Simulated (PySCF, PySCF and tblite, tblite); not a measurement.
# C7H6FO+: a path driven as rotation about a bond, and NMR exchange

How fast is rotation about a bond in C7H6FO+ (`[H]/[O+]=C\c1ccc(F)cc1`), and when do the exchanging lines merge?

Programs: PySCF 2.14.0 with density-fitted response routines of our own, and tblite 0.8.0. All values are computed, except where a source is named. Atoms count from 0 throughout.

## 1. The molecule as given

15 atoms, charge 1, multiplicity 1; geometry from: force field or distance geometry start.

Bonds of the start (Å): C1–C2 1.50, C1–H10 1.10, C2–C3 1.38, C2–C8 1.40, C3–C4 1.41, C3–H11 1.09, C4–C5 1.39, C4–H12 1.08, C5–C7 1.38, C5–F6 1.34, C7–C8 1.40, C7–H13 1.08, C8–H14 1.10, O0–C1 1.30, O0–H9 0.97.

## 2. GFN2-xTB relaxation, start minimum

What the job is given:

```
{"job": {"xc": "GFN2-xTB", "basis": "xTB", "kind": "relax"}, "charge": 1, "multiplicity": 1}
O     -0.968200    -1.680200    -2.102000
C     -1.036000    -0.586700    -1.408900
C     -0.103800    -0.217800    -0.291700
C      0.943900    -1.037500     0.092400
C      1.780300    -0.644900     1.154900
C      1.556200     0.571500     1.784000
F      2.367500     0.950100     2.782000
C      0.521600     1.405800     1.404400
C     -0.322400     1.008000     0.357500
H     -0.251800    -2.291400    -1.851400
H     -1.824800     0.151400    -1.611500
H      1.155900    -2.005400    -0.362600
H      2.604800    -1.266700     1.485700
H      0.371500     2.345400     1.915800
H     -1.142200     1.690400     0.077400
```

Launch:

```
$ OMP_NUM_THREADS=1 python ens_run.py task.json out
```

One launch serves the whole session.

The log of the run:

```text
step      E/eV     max force
  0    -717.05090    3.487
  1    -717.27565    1.169
  2    -717.32083    0.646
  3    -717.34883    0.376
  4    -717.36094    0.264
  5    -717.36460    0.132
  6    -717.36605    0.102
  7    -717.36703    0.076
  8    -717.36776    0.074
  9    -717.36816    0.055
 10    -717.36834    0.040
 11    -717.36845    0.030
 12    -717.36857    0.030
 13    -717.36865    0.016
 14    -717.36868    0.013
 15    -717.36869    0.011
 16    -717.36871    0.013
 17    -717.36873    0.016
 18    -717.36875    0.013
 19    -717.36877    0.011
 20    -717.36879    0.008
 21    -717.36880    0.008
 22    -717.36880    0.007
 23    -717.36881    0.007
 24    -717.36881    0.009
 25    -717.36882    0.010
 26    -717.36883    0.006
 27    -717.36883    0.004
 28    -717.36883    0.003
```

The energy fell by 0.318 eV, and the atoms moved 0.04 Å (root mean square).

## 3. Relaxed scan, rotation

What the job is given:

```
{"job": {"xc": "GFN2-xTB", "basis": "xTB", "coordinate": [["t", [3, 2, 1, 0], 0.25], ["t", [3, 2, 1, 10], 0.25], ["t", [8, 2, 1, 0], 0.25], ["t", [8, 2, 1, 10], 0.25]], "kind": "drive"}, "charge": 1, "multiplicity": 1}
O     -0.972941    -1.622296    -2.059953
C     -0.983759    -0.571387    -1.343421
C     -0.115341    -0.217577    -0.299497
C      0.961118    -1.048095     0.117169
C      1.782896    -0.658620     1.141132
C      1.548478     0.569155     1.772756
F      2.338916     0.936395     2.753248
C      0.500389     1.411510     1.390268
C     -0.321951     1.021403     0.365027
H     -0.274498    -2.280565    -1.872027
H     -1.787681     0.116222    -1.608455
H      1.148507    -1.997240    -0.365058
H      2.605792    -1.273028     1.473411
H      0.359238     2.348523     1.906972
H     -1.136796     1.657369     0.054380
```

The log of the run:

```text
point  coordinate     E/eV
  0     14.400     -717.33923
  1     28.900     -717.24939
  2     43.400     -717.09673
  3     58.100     -716.89536
  4     73.400     -716.68616
  5     90.000     -716.56878
  6    106.600     -716.68564
  7    121.900     -716.89529
  8    136.600     -717.09751
  9    151.100     -717.25041
 10    165.500     -717.33907
 11    180.000     -717.36679
```

The highest point is number 5, 17.8 kcal/mol above the first.

## 4. Nudged elastic band, leg 1

The job, as its differences from that of step 3:

```diff
@@ -1,2 +1,2 @@
-{"job": {"xc": "GFN2-xTB", "basis": "xTB", "coordinate": [["t", [3, 2, 1, 0], 0.25], ["t", [3, 2, 1, 10], 0.25], ["t", [8, 2, 1, 0], 0.25], ["t", [8, 2, 1, 10], 0.25]], "kind": "drive"}, "charge": 1, "multiplicity": 1}
+{"job": {"xc": "GFN2-xTB", "basis": "xTB", "kind": "neb"}, "charge": 1, "multiplicity": 1}
 O     -0.972941    -1.622296    -2.059953
```

The log of the run:

```text
image   E - E0 / eV
  0       0.0000
  1       0.1164
  2       0.4774
  3       0.7990
  4       0.4315
  5       0.0908
  6      -0.0000
```

The highest point is number 3, 18.4 kcal/mol above the first.

## 5. Saddle search, leg 1

What the job is given:

```
{"job": {"xc": "GFN2-xTB", "basis": "xTB", "kind": "saddle"}, "charge": 1, "multiplicity": 1}
O     -1.951459    -1.378650    -1.876100
C     -1.056192    -0.506682    -1.807770
C     -0.326675    -0.107596    -0.629441
C      0.890371    -0.745399    -0.338584
C      1.615047    -0.371682     0.772403
C      1.144519     0.647182     1.589291
F      1.843638     1.002757     2.653867
C     -0.048372     1.298331     1.305798
C     -0.786284     0.922208     0.203472
H     -2.206145    -1.851496    -1.050133
H     -0.820309    -0.039604    -2.773208
H      1.250236    -1.537138    -0.976439
H      2.546301    -0.863114     1.008065
H     -0.389166     2.096587     1.948250
H     -1.705511     1.434297    -0.029471
```

The log of the run:

```text
step      E/eV     max force
  0    -716.56985   0.0404
  1    -716.56947   0.0316
  2    -716.56950   0.0014
lowest wavenumbers (cm-1): -381.2 97.2 121.6 236.8 351.9 372.2
```

Point group Cs; 1 imaginary mode, 381i cm⁻¹, carried by H10, H9, C1, O0. Steps downhill from it reached both ends.

## 6. Shieldings, start: PBE0/pcSseg-1

What the job is given:

```
{"job": {"kind": "nmr", "xc": "PBE0", "basis": "pcSseg-1", "pop": false}, "charge": 1, "multiplicity": 1}
O     -0.972941    -1.622296    -2.059953
C     -0.983759    -0.571387    -1.343421
C     -0.115341    -0.217577    -0.299497
C      0.961118    -1.048095     0.117169
C      1.782896    -0.658620     1.141132
C      1.548478     0.569155     1.772756
F      2.338916     0.936395     2.753248
C      0.500389     1.411510     1.390268
C     -0.321951     1.021403     0.365027
H     -0.274498    -2.280565    -1.872027
H     -1.787681     0.116222    -1.608455
H      1.148507    -1.997240    -0.365058
H      2.605792    -1.273028     1.473411
H      0.359238     2.348523     1.906972
H     -1.136796     1.657369     0.054380
```

The log of the run:

```text
coarse grid: 13496 points
cycle   1  E = -444.4406472408  dE =  2.045e+00  |g| = 6.628e-01  |ddm| = 3.850e+00
cycle   2  E = -444.3513682059  dE =  8.928e-02  |g| = 9.895e-01  |ddm| = 1.293e+00
cycle   3  E = -444.5238362223  dE = -1.725e-01  |g| = 1.120e-01  |ddm| = 7.719e-01
cycle   4  E = -444.5256541973  dE = -1.818e-03  |g| = 6.036e-02  |ddm| = 1.449e-01
cycle   5  E = -444.5264731049  dE = -8.189e-04  |g| = 1.127e-02  |ddm| = 6.202e-02
cycle   6  E = -444.5264961019  dE = -2.300e-05  |g| = 5.570e-03  |ddm| = 1.386e-02
cycle   7  E = -444.5265034360  dE = -7.334e-06  |g| = 1.244e-03  |ddm| = 5.135e-03
final grid: 133504 points
cycle   8  E = -444.5945166247  dE = -3.255e-05  |g| = 1.029e-02  |ddm| = 4.242e-02
cycle   9  E = -444.5944749707  dE =  4.165e-05  |g| = 1.750e-02  |ddm| = 2.492e-02
cycle  10  E = -444.5945399101  dE = -6.494e-05  |g| = 1.633e-03  |ddm| = 1.613e-02
cycle  11  E = -444.5945404987  dE = -5.886e-07  |g| = 3.758e-04  |ddm| = 1.602e-03
cycle  12  E = -444.5945405219  dE = -2.324e-08  |g| = 1.970e-04  |ddm| = 5.730e-04
cycle  13  E = -444.5945405316  dE = -9.679e-09  |g| = 4.183e-05  |ddm| = 2.282e-04
cycle  14  E = -444.5945405319  dE = -3.423e-10  |g| = 1.971e-05  |ddm| = 5.136e-05
converged SCF energy = -444.5945405319

GIAO shielding tensors (ppm)
atom      isotropic    diamagn.    paramagn.     s11        s22        s33       span
  0 O       86.848     383.505    -296.657    -86.221     32.791    313.974    400.196
  1 C      -11.230     250.798    -262.028   -110.288    -28.488    105.086    215.374
  2 C       61.150     266.635    -205.485    -10.916     18.360    176.005    186.922
  3 C       45.504     255.090    -209.586    -68.306     19.426    185.391    253.698
  4 C       56.773     255.114    -198.342    -29.612     29.718    170.212    199.825
  5 C       -4.317     255.635    -259.951   -103.754      4.109     86.695    190.450
  6 F      204.050     475.134    -271.084     88.845    143.245    380.061    291.216
  7 C       56.830     256.285    -199.455    -28.197     29.451    169.236    197.433
  8 C       27.865     252.665    -224.800    -82.680     -1.958    168.233    250.913
  9 H       21.424      30.804      -9.380     15.523     22.989     25.762     10.239
 10 H       22.730      28.934      -6.205     19.423     21.964     26.801      7.378
 11 H       23.172      32.377      -9.205     19.429     22.399     27.687      8.257
 12 H       23.499      27.611      -4.112     19.716     24.068     26.712      6.996
 13 H       23.473      28.181      -4.708     19.955     23.985     26.478      6.523
 14 H       22.973      31.823      -8.850     20.356     22.073     26.490      6.133
```

Wall time 24 s (1 thread of Intel Xeon Platinum 8488C, shared host); peak memory 0.89 GiB.

Key values: HOMO -12.83 eV, LUMO -8.08 eV.

## 7. Shieldings, saddle of leg 1: PBE0/pcSseg-1

What the job is given:

```
{"job": {"kind": "nmr", "xc": "PBE0", "basis": "pcSseg-1", "pop": false}, "charge": 1, "multiplicity": 1}
O     -1.956657    -1.370688    -1.869263
C     -1.062156    -0.497349    -1.808173
C     -0.313899    -0.114993    -0.635923
C      0.895471    -0.758121    -0.331440
C      1.617508    -0.376794     0.779069
C      1.144316     0.647698     1.587543
F      1.840527     1.011011     2.651748
C     -0.048665     1.295846     1.298040
C     -0.776922     0.920959     0.189387
H     -2.188103    -1.857047    -1.044275
H     -0.861644    -0.000522    -2.766481
H      1.261266    -1.547242    -0.968214
H      2.547257    -0.867603     1.023230
H     -0.398377     2.089270     1.940776
H     -1.699921     1.425577    -0.046022
```

The log of the run:

```text
coarse grid: 13496 points
cycle   1  E = -444.3911149502  dE =  2.101e+00  |g| = 6.836e-01  |ddm| = 3.837e+00
cycle   2  E = -444.2725567285  dE =  1.186e-01  |g| = 1.073e+00  |ddm| = 1.502e+00
cycle   3  E = -444.4859409427  dE = -2.134e-01  |g| = 1.527e-01  |ddm| = 8.559e-01
cycle   4  E = -444.4898632461  dE = -3.922e-03  |g| = 6.996e-02  |ddm| = 1.495e-01
cycle   5  E = -444.4908280925  dE = -9.648e-04  |g| = 1.395e-02  |ddm| = 6.029e-02
cycle   6  E = -444.4908655409  dE = -3.745e-05  |g| = 7.192e-03  |ddm| = 2.068e-02
cycle   7  E = -444.4908790467  dE = -1.351e-05  |g| = 1.229e-03  |ddm| = 7.530e-03
cycle   8  E = -444.4908794107  dE = -3.639e-07  |g| = 4.213e-04  |ddm| = 1.487e-03
final grid: 133504 points
cycle   9  E = -444.5592343621  dE = -3.200e-05  |g| = 1.045e-02  |ddm| = 4.084e-02
cycle  10  E = -444.5591995095  dE =  3.485e-05  |g| = 1.730e-02  |ddm| = 2.132e-02
cycle  11  E = -444.5592572548  dE = -5.775e-05  |g| = 1.825e-03  |ddm| = 1.278e-02
cycle  12  E = -444.5592579449  dE = -6.901e-07  |g| = 4.396e-04  |ddm| = 1.796e-03
cycle  13  E = -444.5592579831  dE = -3.819e-08  |g| = 1.747e-04  |ddm| = 5.467e-04
cycle  14  E = -444.5592579900  dE = -6.949e-09  |g| = 3.891e-05  |ddm| = 1.794e-04
cycle  15  E = -444.5592579904  dE = -3.350e-10  |g| = 1.457e-05  |ddm| = 4.857e-05
converged SCF energy = -444.5592579904

GIAO shielding tensors (ppm)
atom      isotropic    diamagn.    paramagn.     s11        s22        s33       span
  0 O      -54.909     381.677    -436.586   -327.192    -93.474    255.940    583.132
  1 C      -69.772     254.314    -324.087   -247.766    -77.659    116.109    363.875
  2 C       59.703     270.498    -210.795    -22.352     67.389    134.072    156.425
  3 C       58.985     251.361    -192.376    -42.674     35.562    184.066    226.739
  4 C       61.059     256.228    -195.169    -27.188     34.003    176.362    203.550
  5 C        7.460     253.848    -246.389    -86.161     16.718     91.822    177.982
  6 F      251.767     474.988    -223.221    150.845    231.691    372.764    221.919
  7 C       61.056     256.227    -195.171    -27.184     33.990    176.362    203.546
  8 C       58.981     251.353    -192.372    -42.674     35.542    184.077    226.751
  9 H       19.038      30.134     -11.097     16.591     18.680     21.842      5.251
 10 H       20.084      26.169      -6.085     14.116     20.038     26.098     11.983
 11 H       24.092      31.240      -7.148     20.299     24.373     27.605      7.306
 12 H       23.529      28.424      -4.896     19.753     24.420     26.413      6.660
 13 H       23.529      28.423      -4.894     19.754     24.420     26.413      6.659
 14 H       24.091      31.238      -7.147     20.297     24.374     27.602      7.305
```

Run time: 25 s. Hardware: 1 thread of Intel Xeon Platinum 8488C, shared host; peak memory 0.85 GiB.

This run: HOMO -12.03 eV, LUMO -8.64 eV.

## 8. Barriers, rates and exchange

What the job is given:

```
{"job": {"smiles": "[OH+]=Cc1ccc(F)cc1", "charge": 1, "mult": 1, "motion": "rotation", "what": "aryl carbonyl or vinyl", "atoms": [2, 1], "drives": [{"terms": [["t", [3, 2, 1, 0], 0.25], ["t", [3, 2, 1, 10], 0.25], ["t", [8, 2, 1, 0], 0.25], ["t", [8, 2, 1, 10], 0.25]], "by": 180, "n": 12}], "study": "path", "level": {"kind": "nmr", "xc": "PBE0", "basis": "pcSseg-1"}, "fields": [100, 250, 900], "first": 0, "seed": 915, "kind": "path"}, "charge": 1, "multiplicity": 1}
O     -0.972941    -1.622296    -2.059953
C     -0.983759    -0.571387    -1.343421
C     -0.115341    -0.217577    -0.299497
C      0.961118    -1.048095     0.117169
C      1.782896    -0.658620     1.141132
C      1.548478     0.569155     1.772756
F      2.338916     0.936395     2.753248
C      0.500389     1.411510     1.390268
C     -0.321951     1.021403     0.365027
H     -0.274498    -2.280565    -1.872027
H     -1.787681     0.116222    -1.608455
H      1.148507    -1.997240    -0.365058
H      2.605792    -1.273028     1.473411
H      0.359238     2.348523     1.906972
H     -1.136796     1.657369     0.054380
```

The log of the run:

```text
stationary points (kcal/mol above the start)
  n  kind          group   xTB      DFT    lowest mode
  0  minimum      Cs       0.00     0.00      81.4
  1  saddle       Cs      18.43    22.17    -381.2
  2  minimum      Cs      -0.00     0.00      81.6

GFN2-xTB energies: T/K, barrier G, reaction G (kcal/mol), k forward, k back (1/s)
 150.00    17.41     0.00   2.67e-13   2.68e-13
 200.00    17.43     0.00   7.43e-07   7.45e-07
 250.00    17.47     0.00    0.00558    0.00558
 298.15    17.52     0.00       1.79        1.8
 350.00    17.58     0.00        153        153
 400.00    17.66     0.00   3.76e+03   3.76e+03
 500.00    17.83     0.00   3.35e+05   3.35e+05

PBE0/pcSseg-1 + D3(BJ) energies: T/K, barrier G, reaction G (kcal/mol), k forward, k back (1/s)
 150.00    21.15     0.00   9.72e-19   9.75e-19
 200.00    21.17     0.00   6.19e-11   6.21e-11
 250.00    21.20     0.00   3.04e-06   3.04e-06
 298.15    21.25     0.00    0.00329    0.00329
 350.00    21.32     0.00      0.715      0.715
 400.00    21.39     0.00       34.3       34.3
 500.00    21.56     0.00   7.82e+03   7.82e+03
```

Barriers by level (kcal/mol; entropies in cal/(mol K)). Zero-point and thermal terms come from xTB in every row. ΔG‡ leaves symmetry out; the rate counts equivalent paths (a factor of 2); effective ΔG‡, where given, is the barrier that would give that rate by Eyring's equation alone:

| level | ΔE‡ | with zero-point | ΔH‡ | ΔS‡ | ΔG‡ (298 K) | ΔE of reaction | k at 298 K (1/s) | effective ΔG‡ |
| --- | --- | --- | --- | --- | --- | --- | --- | --- |
| GFN2-xTB | 18.43 | 17.41 | 17.18 | -1.1 | 17.52 | 0.00 | 1.8 | 17.11 |
| PBE0/pcSseg-1 + D3(BJ) | 22.17 | 21.15 | 20.92 | -1.1 | 21.25 | 0.00 | 0.0033 | 20.84 |

Sites that the driver pairs across this motion, and where their lines would merge (no couplings; faster rotations or exchange between molecules can average them sooner):

```csv
nucleus,sites: shielding (ppm),proton frequency (MHz),spread (Hz),coalescence (K),lines at 298 K
¹³C,C3: 45.5; C8: 27.9,100,444,456,2
¹³C,C3: 45.5; C8: 27.9,250,1109,475,2
¹³C,C3: 45.5; C8: 27.9,900,3993,503,2
¹H,H11: 23.17; H14: 22.97,100,20,403,2
¹H,H11: 23.17; H14: 22.97,250,50,418,2
¹H,H11: 23.17; H14: 22.97,900,178,440,2
```

## 9. Results

```
                        quantity                               value
barrier (PBE0/pcSseg-1 + D3(BJ))  ΔE‡ 22.2, ΔG‡(298 K) 21.2 kcal/mol
              barrier (GFN2-xTB)                   ΔE‡ 18.4 kcal/mol
                   rate at 298 K                          0.0033 s⁻¹
                 end of the path   the start, renumbered or mirrored
           coalescence of ¹³C C3                    503 K at 900 MHz
```

What this shows: DFT puts the top 22.2 kcal/mol above the start (xTB: 18.4); the rate from the DFT barrier is 0.0033 s⁻¹ at 298 K. An error of 1.4 kcal/mol changes that rate tenfold. The ¹³C lines of C3 and its partners, 3993 Hz apart at 900 MHz, merge at 503 K, so by this path alone the exchange at 298 K is slow for them; other paths were not followed.
